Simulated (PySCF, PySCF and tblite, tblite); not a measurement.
# C₇H₁₂O: conformers and averaged spectra, part 4 of 4

PySCF and tblite. Atoms count from 0.

### Step 19. Couplings, conformer 4: B3LYP/pcSseg-1+pcJ-1

What the job is given:

```
{"job": {"xc": "B3LYP", "basis": {"default": "pcSseg-1", "H": "pcJ-1"}, "nuclei": ["H", "F", "P", "Si", "B"], "kind": "j"}, "charge": 0, "multiplicity": 1}
O      3.223750    -0.144058    -0.722003
C      2.037485     0.051938    -0.678060
C      1.133511    -0.468537     0.411388
C      0.074401    -1.430672    -0.153606
C     -1.028225    -0.724113    -0.938296
C     -1.677103     0.382152    -0.114023
C     -0.639574     1.379424     0.388912
C      0.465224     0.683938     1.180419
H      1.540180     0.656092    -1.482817
H      1.800967    -1.021187     1.091127
H      0.559767    -2.204742    -0.770577
H     -0.380613    -1.961402     0.701341
H     -0.617461    -0.293145    -1.868312
H     -1.783692    -1.460558    -1.256460
H     -2.194109    -0.069170     0.752447
H     -2.452267     0.897524    -0.703607
H     -1.117153     2.146945     1.019051
H     -0.208021     1.921691    -0.470839
H      1.227498     1.409682     1.508629
H      0.030284     0.258879     2.102254
```

The program printed:

```text
coarse grid: 16128 points
cycle   1  E = -348.9379642207  dE =  9.027e-01  |g| = 8.677e-01  |ddm| = 3.444e+00
cycle   2  E = -348.4621921557  dE =  4.758e-01  |g| = 1.772e+00  |ddm| = 2.352e+00
cycle   3  E = -349.0840183639  dE = -6.218e-01  |g| = 2.310e-01  |ddm| = 1.840e+00
cycle   4  E = -349.0949336927  dE = -1.092e-02  |g| = 9.551e-02  |ddm| = 2.633e-01
cycle   5  E = -349.0970025744  dE = -2.069e-03  |g| = 1.544e-02  |ddm| = 9.239e-02
cycle   6  E = -349.0970514224  dE = -4.885e-05  |g| = 4.525e-03  |ddm| = 1.700e-02
cycle   7  E = -349.0970557228  dE = -4.300e-06  |g| = 1.212e-03  |ddm| = 5.489e-03
final grid: 154128 points
cycle   8  E = -349.1757063887  dE = -6.912e-05  |g| = 7.477e-03  |ddm| = 4.087e-02
cycle   9  E = -349.1756800730  dE =  2.632e-05  |g| = 1.358e-02  |ddm| = 1.496e-02
cycle  10  E = -349.1757182694  dE = -3.820e-05  |g| = 2.262e-03  |ddm| = 1.062e-02
cycle  11  E = -349.1757192366  dE = -9.672e-07  |g| = 4.075e-04  |ddm| = 1.902e-03
cycle  12  E = -349.1757192713  dE = -3.466e-08  |g| = 1.049e-04  |ddm| = 4.802e-04
cycle  13  E = -349.1757192736  dE = -2.312e-09  |g| = 3.065e-05  |ddm| = 1.124e-04
cycle  14  E = -349.1757192738  dE = -2.156e-10  |g| = 4.800e-06  |ddm| = 2.952e-05
converged SCF energy = -349.1757192738

Indirect spin-spin couplings (Hz)
  i      j    bonds     total        FC       PSO       DSO        SD
  8 H    9 H    3      6.954     7.389     2.123    -2.558         -
  8 H   11 H    4     -0.323    -0.110     1.366    -1.580         -
  8 H   12 H    5      0.327    -0.122    -2.358     2.807         -
  8 H   17 H    5      0.323    -0.128    -2.369     2.821         -
  8 H   19 H    4     -0.333    -0.119     1.366    -1.580         -
  9 H   10 H    3      2.471     2.499     0.101    -0.129         -
  9 H   11 H    3      5.684     5.629    -0.345     0.400         -
  9 H   12 H    4     -0.839    -0.611     1.309    -1.537         -
  9 H   13 H    4      0.483     0.671     1.370    -1.558         -
  9 H   15 H    5      0.637     0.879     1.405    -1.647         -
  9 H   16 H    4      0.493     0.682     1.370    -1.558         -
  9 H   17 H    4     -0.839    -0.611     1.310    -1.537         -
  9 H   18 H    3      2.464     2.493     0.104    -0.133         -
  9 H   19 H    3      5.671     5.616    -0.344     0.400         -
 10 H   11 H    2    -15.787   -15.799     1.701    -1.689         -
 10 H   12 H    3      4.226     4.268    -0.011    -0.031         -
 10 H   13 H    3      3.105     3.180     0.153    -0.228         -
 10 H   14 H    4     -0.579    -0.367     1.194    -1.406         -
 10 H   15 H    4      1.406     1.613     1.427    -1.634         -
 10 H   16 H    5      0.570     0.821     1.439    -1.690         -
 10 H   18 H    4      1.610     1.830     1.490    -1.709         -
 10 H   19 H    4     -0.547    -0.341     1.214    -1.420         -
 11 H   12 H    3     15.618    15.990     2.163    -2.536         -
 11 H   13 H    3      4.808     4.847     0.011    -0.050         -
 11 H   15 H    4     -0.579    -0.362     1.214    -1.431         -
 11 H   17 H    5     -0.230     0.017     1.195    -1.442         -
 11 H   18 H    4     -0.548    -0.342     1.214    -1.421         -
 12 H   13 H    2    -15.602   -15.621     1.760    -1.741         -
 12 H   14 H    3     14.499    14.880     2.190    -2.571         -
 12 H   15 H    3      4.182     4.224     0.043    -0.085         -
 12 H   16 H    4     -0.589    -0.373     1.217    -1.432         -
 12 H   19 H    5     -0.231     0.016     1.196    -1.442         -
 13 H   14 H    3      4.257     4.309     0.079    -0.131         -
 13 H   15 H    3      3.277     3.375     0.234    -0.333         -
 13 H   16 H    4      1.327     1.540     1.453    -1.666         -
 13 H   17 H    4     -0.589    -0.373     1.217    -1.433         -
 13 H   18 H    5      0.571     0.822     1.438    -1.690         -
 14 H   15 H    2    -14.875   -14.862     1.846    -1.858         -
 14 H   16 H    3      4.253     4.306     0.080    -0.133         -
 14 H   17 H    3     14.515    14.896     2.190    -2.571         -
 14 H   18 H    4     -0.582    -0.370     1.194    -1.406         -
 15 H   16 H    3      3.279     3.378     0.233    -0.332         -
 15 H   17 H    3      4.182     4.225     0.043    -0.085         -
 15 H   18 H    4      1.398     1.605     1.427    -1.634         -
 15 H   19 H    4     -0.582    -0.364     1.214    -1.431         -
 16 H   17 H    2    -15.615   -15.635     1.760    -1.740         -
 16 H   18 H    3      3.105     3.179     0.153    -0.227         -
 16 H   19 H    3      4.806     4.845     0.012    -0.051         -
 17 H   18 H    3      4.234     4.275    -0.013    -0.029         -
 17 H   19 H    3     15.609    15.982     2.163    -2.536         -
 18 H   19 H    2    -15.790   -15.801     1.701    -1.689         -
```

Run time: 82 s. Hardware: 1 thread of Intel Xeon Platinum 8259CL at 2.50GHz, shared host; peak memory 1.2 GiB.

Key values: HOMO -6.88 eV, LUMO -0.88 eV; dipole 3.11 D.

### Step 20. Boltzmann average: properties at wB97X-D/pcSseg-1 in chloroform

What the job is given:

```
{"job": {"study": "conf", "smiles": "O=CC1CCCCC1", "search": {"seed": 9260, "n_embed": 90, "ff_keep": 18, "window": 3.0, "nmax": 8, "temps": [250, 273.15, 298.15, 323.15, 373.15], "t_ref": 298.15, "order": 0.001, "geom": true}, "level": {"nmr": {"xc": "wB97X-D", "basis": "pcSseg-1", "solvent": "chloroform"}, "sp": {"xc": "PBE0", "basis": "def2-SVPD", "solvent": "chloroform"}, "j": {"xc": "B3LYP", "basis": {"default": "pcSseg-1", "H": "pcJ-1"}, "nuclei": ["H", "F", "P", "Si", "B"], "top": 4}}, "kind": "conf"}, "charge": 0, "multiplicity": 1}
O      3.247501     0.204393    -0.466591
C      2.481290    -0.489111     0.146499
C      1.034757    -0.162320     0.405371
C      0.137304    -1.310959    -0.075309
C     -1.333931    -1.010320     0.188749
C     -1.750090     0.324139    -0.421633
C     -0.859260     1.462132     0.066256
C      0.614313     1.172575    -0.194324
H      2.817044    -1.473332     0.572748
H      0.937184    -0.116638     1.510475
H      0.293209    -1.451224    -1.160542
H      0.433759    -2.256629     0.408709
H     -1.960961    -1.827326    -0.203184
H     -1.505976    -0.981599     1.280126
H     -2.806781     0.536005    -0.192096
H     -1.679120     0.255381    -1.522473
H     -1.017046     1.606257     1.150894
H     -1.149267     2.409863    -0.415020
H      0.806605     1.142235    -1.280954
H      1.254317     1.977161     0.199264
```

The program printed:

```text
conformer  sym    E(xTB)   E(DFT)   G(298.15 K)  weight  dipole/D
    1     C1      0.081    0.000    0.000   0.6243    3.651
    2     C1      0.174    0.582    0.718   0.1857    3.441
    3     Cs      0.000    0.285    0.725   0.1837    3.923
    4     Cs      1.573    2.333    2.732   0.0062    3.935

mean shielding (ppm) by class
class atoms           250 K   273.15 K   298.15 K   323.15 K   373.15 K
  0 O  0           -312.807   -313.064   -313.317   -313.549   -313.967
  1 C  1            -29.877    -29.907    -29.936    -29.963    -30.012
  2 C  2            132.617    132.643     132.67    132.695    132.743
  3 C  3,7          158.237    158.248    158.257    158.264     158.27
  4 C  4,6          158.292    158.336    158.378    158.417    158.483
  5 C  5            157.367    157.373    157.378    157.382    157.387
  6 H  8             21.732     21.733     21.733     21.732      21.73
  7 H  9             29.503     29.501     29.499     29.498     29.494
  8 H  10,18          30.24     30.222     30.205      30.19     30.164
  9 H  11,19         29.702     29.711     29.718     29.725     29.736
 10 H  12,17         29.788     29.796     29.802     29.808     29.818
 11 H  13,16         30.171     30.167     30.164     30.161     30.155
 12 H  14            29.909     29.915      29.92     29.925     29.933
 13 H  15            30.252     30.245     30.239     30.232     30.221
```

Wall time 11 min (1 thread of Intel Xeon Platinum 8259CL at 2.50GHz, shared host). This counts the runs that the step sums up.

The search (ETKDG and KDG, MMFF94s, GFN2-xTB) embedded 90 structures, kept 11 distinct ones after the force field and 7 after xTB; 4 were carried on (window 3.0 kcal/mol at the search's own energies). Energies: PBE0/def2-SVPD in chloroform with D3(BJ).

Conformer by conformer (298 K):

```
no.  group  mirror pair  ΔE xTB  ΔE DFT    ΔG  weight (%)  μ (D)  O0–C1–C2–C3 (°)     A, B, C (GHz)
  1     C1          yes    0.08    0.00  0.00        62.4   3.65              126  3.97, 1.43, 1.14
  2     C1          yes    0.17    0.58  0.72        18.6   3.44              135  3.00, 1.79, 1.51
  3     Cs           no    0.00    0.28  0.72        18.4   3.92             -119  4.15, 1.33, 1.09
  4     Cs           no    1.57    2.33  2.73         0.6   3.94             -118  3.46, 1.52, 1.29
```

Energies in kcal/mol. ΔG holds xTB vibrations and rotation, symmetry numbers and mirror pairs.

Weights (%) by temperature:

| no. | 250 K | 273 K | 298 K | 323 K | 373 K |
| --- | --- | --- | --- | --- | --- |
| 1 | 66.2 | 64.2 | 62.4 | 60.8 | 58.2 |
| 2 | 16.3 | 17.5 | 18.6 | 19.5 | 21.1 |
| 3 | 17.3 | 17.9 | 18.4 | 18.8 | 19.3 |
| 4 | 0.3 | 0.4 | 0.6 | 0.8 | 1.4 |

How the weights hang on the way they are made:

```
                                  scheme    1   2   3   4  mean μ (D)
                         DFT free energy   62  19  18   1        3.66
            DFT energy, symmetry counted   59  22  18   1        3.66
                        DFT energy alone   50  19  31   1        3.70
            xTB energy, symmetry counted   41  35  23   2        3.65
                         xTB free energy   44  30  24   2        3.66
                   lowest conformer only  100   0   0   0        3.65
                           equal weights   25  25  25  25        3.74
conformers found from three starts alone  100   0   0   0        3.65
```

Shifts against references run at the same level (¹³C TMS 185.3, ¹⁷O H2O 339.6, ¹H TMS 31.36 ppm of shielding), by class of atoms, at 298 K:

| atoms | environment | no. 1 | no. 2 | no. 3 | average |
| --- | --- | --- | --- | --- | --- |
| C1 | aldehyde carbonyl carbon | 214.7 | 216.5 | 215.4 | 215.2 |
| C2 | sp3 CH α to a carbonyl | 52.9 | 50.6 | 53.9 | 52.6 |
| C5 | sp3 CH2 in a ring | 28.1 | 27.8 | 27.4 | 27.9 |
| C3, C7 | sp3 CH2 in a ring | 27.3 | 26.3 | 26.8 | 27.0 |
| C4, C6 | sp3 CH2 in a ring | 27.7 | 25.0 | 26.3 | 26.9 |
| H8 | hydrogen on an aldehyde carbonyl carbon | 9.68 | 9.72 | 9.35 | 9.63 |
| H9 | hydrogen on an sp3 CH α to a carbonyl | 1.84 | 2.10 | 1.68 | 1.86 |
| H11, H19 | hydrogen on an sp3 CH2 in a ring | 1.81 | 1.33 | 1.40 | 1.64 |
| H12, H17 | hydrogen on an sp3 CH2 in a ring | 1.67 | 1.05 | 1.67 | 1.56 |
| H14 | hydrogen on an sp3 CH2 in a ring | 1.52 | 1.07 | 1.55 | 1.44 |
| H13, H16 | hydrogen on an sp3 CH2 in a ring | 1.14 | 1.35 | 1.21 | 1.20 |
| H10, H18 | hydrogen on an sp3 CH2 in a ring | 0.85 | 2.05 | 1.27 | 1.16 |
| H15 | hydrogen on an sp3 CH2 in a ring | 1.02 | 1.45 | 1.13 | 1.12 |
| O0 | aldehyde oxygen | 648.6 | 662.3 | 657.5 | 652.9 |

Couplings (Hz, B3LYP/pcSseg-1+pcJ-1; one pair named for each class, the eight largest averages at most for each number of bonds), from conformers that hold 100 % of the weight:

| pair | bonds | no. 1 | no. 2 | no. 3 | average |
| --- | --- | --- | --- | --- | --- |
| H10–H11 | 2 | -15.3 | -15.0 | -14.5 | -15.1 |
| H12–H13 | 2 | -14.9 | -15.3 | -15.0 | -15.0 |
| H14–H15 | 2 | -15.0 | -14.8 | -15.0 | -14.9 |
| H10–H13 | 3 | 14.5 | 3.1 | 14.3 | 12.3 |
| H13–H15 | 3 | 14.2 | 3.4 | 14.3 | 12.1 |
| H9–H10 | 3 | 13.4 | 2.4 | 13.1 | 11.2 |
| H11–H12 | 3 | 3.4 | 15.0 | 3.3 | 5.6 |
| H12–H14 | 3 | 3.2 | 14.5 | 3.3 | 5.4 |
| H9–H11 | 3 | 3.8 | 6.4 | 4.3 | 4.4 |
| H10–H12 | 3 | 4.3 | 4.4 | 4.4 | 4.3 |
| H11–H13 | 3 | 4.1 | 4.6 | 4.2 | 4.2 |
| H11–H19 | 4 | 1.9 | 0.0 | 1.7 | 1.5 |
| H11–H14 | 4 | 1.3 | 0.0 | 1.3 | 1.1 |
| H12–H17 | 4 | 1.3 | 0.0 | 1.1 | 1.0 |
| H11–H15 | 4 | -0.6 | -0.6 | -0.6 | -0.6 |
| H12–H16 | 4 | -0.6 | -0.6 | -0.6 | -0.6 |
| H10–H14 | 4 | -0.6 | -0.6 | -0.6 | -0.6 |
| H9–H12 | 4 | -0.4 | -0.8 | -0.6 | -0.5 |
| H10–H19 | 4 | -0.6 | -0.4 | -0.6 | -0.5 |

Effective distances for nuclear Overhauser effects, ⟨r⁻⁶⟩^(−1/6) as a mean over all pairs of two classes, so longer than the nearest pair where a class holds remote atoms (Å): H14···H15 1.77; H10···H11 1.98; H12···H13 1.98; H9···H11 2.46; H12···H15 2.48; H13···H14 2.48; H8···H9 2.57; H12···H14 2.57.

### Step 21. What came out

What follows sums up all 4 parts.

| quantity | value |
| --- | --- |
| conformers | 4; the first in weight is no. 1 (C1), 62 % at 298 K |
| root-mean-square dipole | 3.67 D |
| averaged ¹³C shifts (wB97X-D/pcSseg-1 in chloroform) | 215.2, 52.6, 27.9, 27.0, 26.9 ppm |
| averaged ¹H shifts (wB97X-D/pcSseg-1 in chloroform) | 9.63, 1.86, 1.64, 1.56, 1.44, 1.20, 1.16, 1.12 ppm |

What this shows: At 298 K conformer 1 holds 62 % of the ensemble (66 % at 250 K, 58 % at 373 K). xTB puts no. 3 lowest, DFT no. 1. Among conformers over 5 %, H10, H18 differ by 1.20 ppm, while the average moves by 0.08 ppm from 250 to 373 K. Among vicinal couplings, H11–H12 differs most between the conformers listed (3.4 for no. 1, 15.0 for no. 2, 3.3 for no. 3; average 5.6 Hz).
